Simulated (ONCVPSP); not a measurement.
# How the fcfact shapes an ONCV potential for Os, part 2 of 3

One potential is built and tested. Then the fcfact is changed, to learn what it costs or gains.

ONCVPSP 4.0.1; first potential PBEsol, scalar-relativistic. Step numbers count through all parts.

## (4) Scattering by logarithmic derivatives

Taken from the files of the generation run. The phase is arctan(r·R′/R) of the radial function R, unwrapped, with energies in Ha. A pole is an energy at which the radial function vanishes at the test radius. The pseudo phase is shifted by a multiple of π to meet the all-electron one at the reference energy. Levels narrower than the energy grid can be missing from the poles. The last column is the largest difference on the grid between −0.5 and +0.5 Ha.

```tsv
channel	radius (bohr)	reference (Ha)	poles AE	poles PS	window around the reference with phases within 0.05 rad (Ha)	largest difference near zero (rad)
s	1.88	-0.48	-3.50, 3.85	-3.50, 3.85	the whole range	0.000
p	1.63	-2.17	-1.26	-1.21	-2.9 to 0.2	0.053
d	1.63	-0.52	1.43	1.39	below 3.6	0.001
```

Phases (rad) along the scan:

```
E (Ha)    p AE    p PS    d AE    d PS
 -4.96   1.206   1.219   1.290   1.288
 -4.48   1.141   1.158   1.264   1.263
 -4.00   1.027   1.052   1.231   1.229
 -3.52   0.785   0.824   1.186   1.184
 -3.04   0.109   0.167   1.121   1.119
 -2.56  -0.901  -0.891   1.020   1.017
 -2.08  -1.323  -1.323   0.839   0.835
 -1.60  -1.497  -1.492   0.465   0.460
 -1.12  -1.597  -1.585  -0.253  -0.257
 -0.64  -1.669  -1.648  -0.902  -0.902
 -0.16  -1.733  -1.700  -1.220  -1.221
  0.32  -1.800  -1.747  -1.383  -1.384
  0.80  -1.880  -1.796  -1.482  -1.484
  1.28  -1.992  -1.851  -1.552  -1.556
  1.76  -2.175  -1.920  -1.609  -1.616
  2.24  -2.519  -2.013  -1.660  -1.672
  2.72  -3.148  -2.150  -1.714  -1.732
  3.20  -3.787  -2.372  -1.776  -1.806
  3.68  -4.139  -2.746  -1.857  -1.915
  4.16  -4.322  -3.280  -1.980  -2.104
  4.64  -4.428  -3.760  -2.205  -2.524
```

## (5) Plane-wave cutoff and ghosts

Read off the output, the cutoffs (Ha) at which the residual kinetic energy of the hardest occupied pseudo-wave falls to 1 and 0.1 mHa per electron: 31 Ha and 38 Ha.

The program's own ghost test: GHOST(-) flagged for p at -932.2 eV; no localised positive-energy state flagged.

Cutoff (Ha) at which the first wave of each channel reaches a given error (Ha per electron):

```
  error     s     p     d
1.0e-02  11.8  22.8  12.8
3.2e-03  14.9  27.5  14.8
1.0e-03  17.1  31.5  16.5
3.2e-04  19.1  34.9  18.3
1.0e-04  20.9  38.2  20.4
3.2e-05  22.2  41.0  28.7
1.0e-05  23.5  43.5  32.8
```

## (6) Variant: fcfact = 1.5

File Os.dat:

```
# ATOM AND REFERENCE CONFIGURATION
# atsym  z   nc   nv     iexc    psfile
  Os 76.00   10    4  -116133      upf
#
#   n    l    f
    1    0    2.00
    2    0    2.00
    2    1    6.00
    3    0    2.00
    3    1    6.00
    3    2   10.00
    4    0    2.00
    4    1    6.00
    4    2   10.00
    4    3   14.00
    5    0    2.00
    5    1    6.00
    5    2    6.00
    6    0    1.00
#
# PSEUDOPOTENTIAL AND OPTIMIZATION
# lmax
    2
#
#   l,   rc,      ep,       ncon, nbas, qcut
    0    1.85    0.00    4    8    7.40
    1    1.60    0.00    4    7   10.40
    2    1.60    0.00    4    9    9.30
#
# LOCAL POTENTIAL
# lloc, lpopt,  rc(5),   dvloc0
    2    5    1.60    0.00
#
# VANDERBILT-KLEINMAN-BYLANDER PROJECTORs
# l, nproj, debl
    0    3    0.70
    1    1    2.60
    2    0    1.50
#
# MODEL CORE CHARGE
# icmod, fcfact, rcfact
    3    1.50    1.40
#
# LOG DERIVATIVE ANALYSIS
# epsh1, epsh2, depsh
   -5.00    5.00    0.04
#
# OUTPUT GRID
# rlmax, drl
    6.00    0.01
#
# TEST CONFIGURATIONS
# ncnf
    4
# nvcnf
#   n    l    f
    4
    5    0    2.00
    5    1    6.00
    5    2    6.00
    6    0    2.00
#
    4
    5    0    2.00
    5    1    6.00
    5    2    6.00
    6    0    0.00
#
    4
    5    0    2.00
    5    1    6.00
    5    2    5.00
    6    0    0.00
#
    4
    5    0    2.00
    5    1    6.00
    5    2    6.50
    6    0    1.50
#
```

Started as:

```
$ oncvpsp.x < Os.dat > Os.out
```

The output, Os.out (without the consistency checks and plot data):

```text
ONCVPSP  (Optimized Norm-Conservinng Vanderbilt PSeudopotential)
scalar-relativistic version 4.0.1

[... all-electron levels as in step 2 ...]

Begin loop to  construct optimized pseudo wave functions
and semi-local pseudopoentials for all angular momenta

   Wellstate for l =  0  n =  7
     eigenvalue =   0.2153
     asymptotic potential =   0.7153
     half-point radius =  5.2004

Calculating optimized projector #   1

 for l=   0

    Fraction of norm inside rc  0.983599
    Optimizing pswf for qcut=   7.40 a_B^-1,  ecut=  27.38 Ha
    Residual kinetic energy error=  2.54D-07 Ha

    Energy error per electron        Cutoff
         Ha          eV             Ha
         0.01000     0.27211       11.83
         0.00100     0.02721       17.13
         0.00010     0.00272       20.86
         0.00001     0.00027       23.52

Calculating optimized projector #   2

 for l=   0

    Fraction of norm inside rc  0.140192
    Optimizing pswf for qcut=   7.40 a_B^-1,  ecut=  27.38 Ha
    Residual kinetic energy error=  1.39D-06 Ha

    Energy error per electron        Cutoff
         Ha          eV             Ha
         0.01000     0.27211       10.56
         0.00100     0.02721       17.34
         0.00010     0.00272       21.59
         0.00001     0.00027       24.86

Calculating optimized projector #   3

 for l=   0

    Fraction of norm inside rc  0.086496
    Optimizing pswf for qcut=   7.40 a_B^-1,  ecut=  27.38 Ha
    Residual kinetic energy error=  1.38D-06 Ha

    Energy error per electron        Cutoff
         Ha          eV             Ha
         0.01000     0.27211        8.88
         0.00100     0.02721       17.09
         0.00010     0.00272       21.59
         0.00001     0.00027       24.95

Calculating optimized projector #   1

 for l=   1

    Fraction of norm inside rc  0.864521
    Optimizing pswf for qcut=  10.39 a_B^-1,  ecut=  54.00 Ha
    Residual kinetic energy error=  9.89D-08 Ha

    Energy error per electron        Cutoff
         Ha          eV             Ha
         0.01000     0.27211       22.83
         0.00100     0.02721       31.49
         0.00010     0.00272       38.16
         0.00001     0.00027       43.52

Calculating optimized projector #   1

 for l=   2

    Fraction of norm inside rc  0.491893
    Optimizing pswf for qcut=   9.30 a_B^-1,  ecut=  43.23 Ha
    Residual kinetic energy error=  7.23D-08 Ha

    Energy error per electron        Cutoff
         Ha          eV             Ha
         0.01000     0.27211       12.78
         0.00100     0.02721       16.45
         0.00010     0.00272       20.38
         0.00001     0.00027       32.75

Construct Vanderbilt / Kleinmman-Bylander projectors

B matrix Hermiticity error, ll=   0
   1   2    5.2869E-04
   1   3   -4.9557E-04
   2   3    3.5640E-05

  Orthonormal projector coefficients  7.3421E+00  1.0369E+00 -9.5121E-02

Model core correction analysis
  based on d2Exc/dn_idn_j

d2excae - all-electron derivatives

   -2.834244D-02   -2.467210D-02   -1.225282D-02   -2.020306D-03
   -2.467215D-02   -2.442755D-02   -1.562873D-02   -3.155748D-03
   -1.225288D-02   -1.562874D-02   -1.870911D-02   -1.359175D-02
   -2.020220D-03   -3.155302D-03   -1.358830D-02   -3.071135D-02

d2excps - pseudofunction derivatives with no core correction

   -5.305079D-02   -3.380381D-02   -1.481752D-02   -4.592213D-03
   -3.380455D-02   -3.195591D-02   -1.838799D-02   -3.927304D-03
   -1.481772D-02   -1.838815D-02   -1.980654D-02   -1.383925D-02
   -4.594183D-03   -3.926902D-03   -1.383575D-02   -3.100373D-02

rms 2nd derivative error    7.408584E-03

rmatch, rhocmatch    0.8790   13.3001

Teter function model core charge with specified parameters

d2excps - pseudofunction derivatives with core correction

   -3.780296D-02   -2.816003D-02   -1.317925D-02   -3.150445D-03
   -2.816023D-02   -2.812227D-02   -1.711527D-02   -3.519591D-03
   -1.317937D-02   -1.711532D-02   -1.938242D-02   -1.374900D-02
   -3.150441D-03   -3.519148D-03   -1.374550D-02   -3.086062D-02

rms 2nd derivative error    2.925805E-03

Pseudoatom total energy  -91.761400

Diagnostic tests using Vanderbilt-Kleinman-Bylander pseudopotentials
  1 or more projectors used as specified by nproj input data

   l    rcore       rmatch      e in        delta e   norm test  slope test

   0   1.8566069   1.9129775  -3.6625418   0.0000031   1.0002651   1.0002418
   0   1.8566069   1.9129775  -0.4846802   0.0000025   1.0000401   1.0000307
   0   1.8566069   1.9129775   0.2153198   0.0000162   1.0002114   1.0002114

   1   1.6083050   1.6571367  -2.1664893  -0.0000062   0.9999943   1.0000045

   2   1.6083050   1.6571367  -0.5212333   0.0000002   1.0000018   1.0000065

 Testing for bound ghosts
   n   l    E NL Schr. Eq   E Basis Diag.   E Cutoff

   1   0       -3.662539       -3.662539    102.12
   2   0       -0.484678       -0.471662    102.12

       1                      -34.259007     60.20  WARNING - GHOST(-)
   2   1       -2.166496       -2.166488     60.20

 Testing for highly-localized positive-energy ghosts
       l    <radius>/rc     E Basis Diag.   E Cutoff

Test configuration 0

   n   l     f        eae           eps        diff
   1   0  2.0000-2714.38579469
   2   0  2.0000 -472.98815390
   2   1  6.0000 -411.90030764
   3   0  2.0000 -110.29047731
   3   1  6.0000  -92.35777797
   3   2 10.0000  -72.32819008
   4   0  2.0000  -23.49634127
   4   1  6.0000  -17.61488609
   4   2 10.0000  -10.31726651
   4   3 14.0000   -2.20752233
   5   0  2.0000   -3.66254176   -3.66253867    3.09D-06
   5   1  6.0000   -2.16648932   -2.16649553   -6.20D-06
   5   2  6.0000   -0.52123334   -0.52123318    1.62D-07
   6   0  1.0000   -0.48468018   -0.48467765    2.54D-06

    Total energies and differences
      AE_ref= -1.72485550D+04  AE_tst= -1.72485550D+04  dif=  0.00D+00
      PS_ref= -9.17613998D+01  PS_tst= -9.17613998D+01  dif=  5.68D-14
      PSP excitation error= -5.68D-14

Test configuration 1

   n   l     f        eae           eps        diff
   1   0  2.0000-2714.08824942
   2   0  2.0000 -472.69284873
   2   1  6.0000 -411.60494081
   3   0  2.0000 -109.99478727
   3   1  6.0000  -92.06208507
   3   2 10.0000  -72.03267607
   4   0  2.0000  -23.20044931
   4   1  6.0000  -17.31902489
   4   2 10.0000  -10.02151131
   4   3 14.0000   -1.91176550
   5   0  2.0000   -3.36619298   -3.36476471    1.43D-03
   5   1  6.0000   -1.86913249   -1.86892577    2.07D-04
   5   2  6.0000   -0.23100170   -0.23112411   -1.22D-04
   6   0  2.0000   -0.22739592   -0.22729797    9.80D-05

    Total energies and differences
      AE_ref= -1.72485550D+04  AE_tst= -1.72489087D+04  dif= -3.54D-01
      PS_ref= -9.17613998D+01  PS_tst= -9.21151556D+01  dif= -3.54D-01
      PSP excitation error=  6.76D-05

Test configuration 2

   n   l     f        eae           eps        diff
   1   0  2.0000-2714.72317134
   2   0  2.0000 -473.32248145
   2   1  6.0000 -412.23472805
   3   0  2.0000 -110.62501229
   3   1  6.0000  -92.69231756
   3   2 10.0000  -72.66253363
   4   0  2.0000  -23.83101156
   4   1  6.0000  -17.94950705
   4   2 10.0000  -10.65173201
   4   3 14.0000   -2.54186363
   5   0  2.0000   -3.99678512   -3.99915460   -2.37D-03
   5   1  6.0000   -2.50101650   -2.50152357   -5.07D-04
   5   2  6.0000   -0.84361046   -0.84350654    1.04D-04

    Total energies and differences
      AE_ref= -1.72485550D+04  AE_tst= -1.72479324D+04  dif=  6.23D-01
      PS_ref= -9.17613998D+01  PS_tst= -9.11385510D+01  dif=  6.23D-01
      PSP excitation error= -3.00D-04

Test configuration 3

   n   l     f        eae           eps        diff
   1   0  2.0000-2715.23058868
   2   0  2.0000 -473.83172286
   2   1  6.0000 -412.74397729
   3   0  2.0000 -111.13164275
   3   1  6.0000  -93.19895102
   3   2 10.0000  -73.16965769
   4   0  2.0000  -24.33659549
   4   1  6.0000  -18.45507724
   4   2 10.0000  -11.15731615
   4   3 14.0000   -3.04646277
   5   0  2.0000   -4.49373108   -4.49825063   -4.52D-03
   5   1  6.0000   -2.98813668   -2.98983287   -1.70D-03
   5   2  5.0000   -1.28683189   -1.28709580   -2.64D-04

    Total energies and differences
      AE_ref= -1.72485550D+04  AE_tst= -1.72468712D+04  dif=  1.68D+00
      PS_ref= -9.17613998D+01  PS_tst= -9.00770487D+01  dif=  1.68D+00
      PSP excitation error= -5.20D-04

Test configuration 4

   n   l     f        eae           eps        diff
   1   0  2.0000-2714.04312509
   2   0  2.0000 -472.64567289
   2   1  6.0000 -411.55782409
   3   0  2.0000 -109.94818637
   3   1  6.0000  -92.01548684
   3   2 10.0000  -71.98587868
   4   0  2.0000  -23.15403447
   4   1  6.0000  -17.27257398
   4   2 10.0000   -9.97495785
   4   3 14.0000   -1.86533477
   5   0  2.0000   -3.32128569   -3.32063095    6.55D-04
   5   1  6.0000   -1.82715796   -1.82695037    2.08D-04
   5   2  6.5000   -0.20139815   -0.20141635   -1.82D-05
   6   0  1.5000   -0.21380582   -0.21379846    7.37D-06

    Total energies and differences
      AE_ref= -1.72485550D+04  AE_tst= -1.72489065D+04  dif= -3.52D-01
      PS_ref= -9.17613998D+01  PS_tst= -9.21129573D+01  dif= -3.52D-01
      PSP excitation error=  5.55D-05
```

Wall time 7.3 s (1 thread, shared host).

The tests as a table, with energies relative to 5s2 5p6 5d6 6s1.

```csv
valence configuration,charge,ΔE all-electron (eV),error AE − PS (meV)
5s2 5p6 5d6 6s2,0,-9.624,+1.8
5s2 5p6 5d6 6s0,+2,16.940,-8.2
5s2 5p6 5d5 6s0,+3,45.819,-14
5s2 5p6 5d6.5 6s1.5,0,-9.565,+1.5
```

Against the first potential, the loose cutoff stays at 31 Ha, the largest test error stays at -14 meV and a bound ghost remains (p). The cutoff and ghost tests hold the potential at its reference, so a core or compensation setting can't move them.

(Part 2 of 3 ends here.)
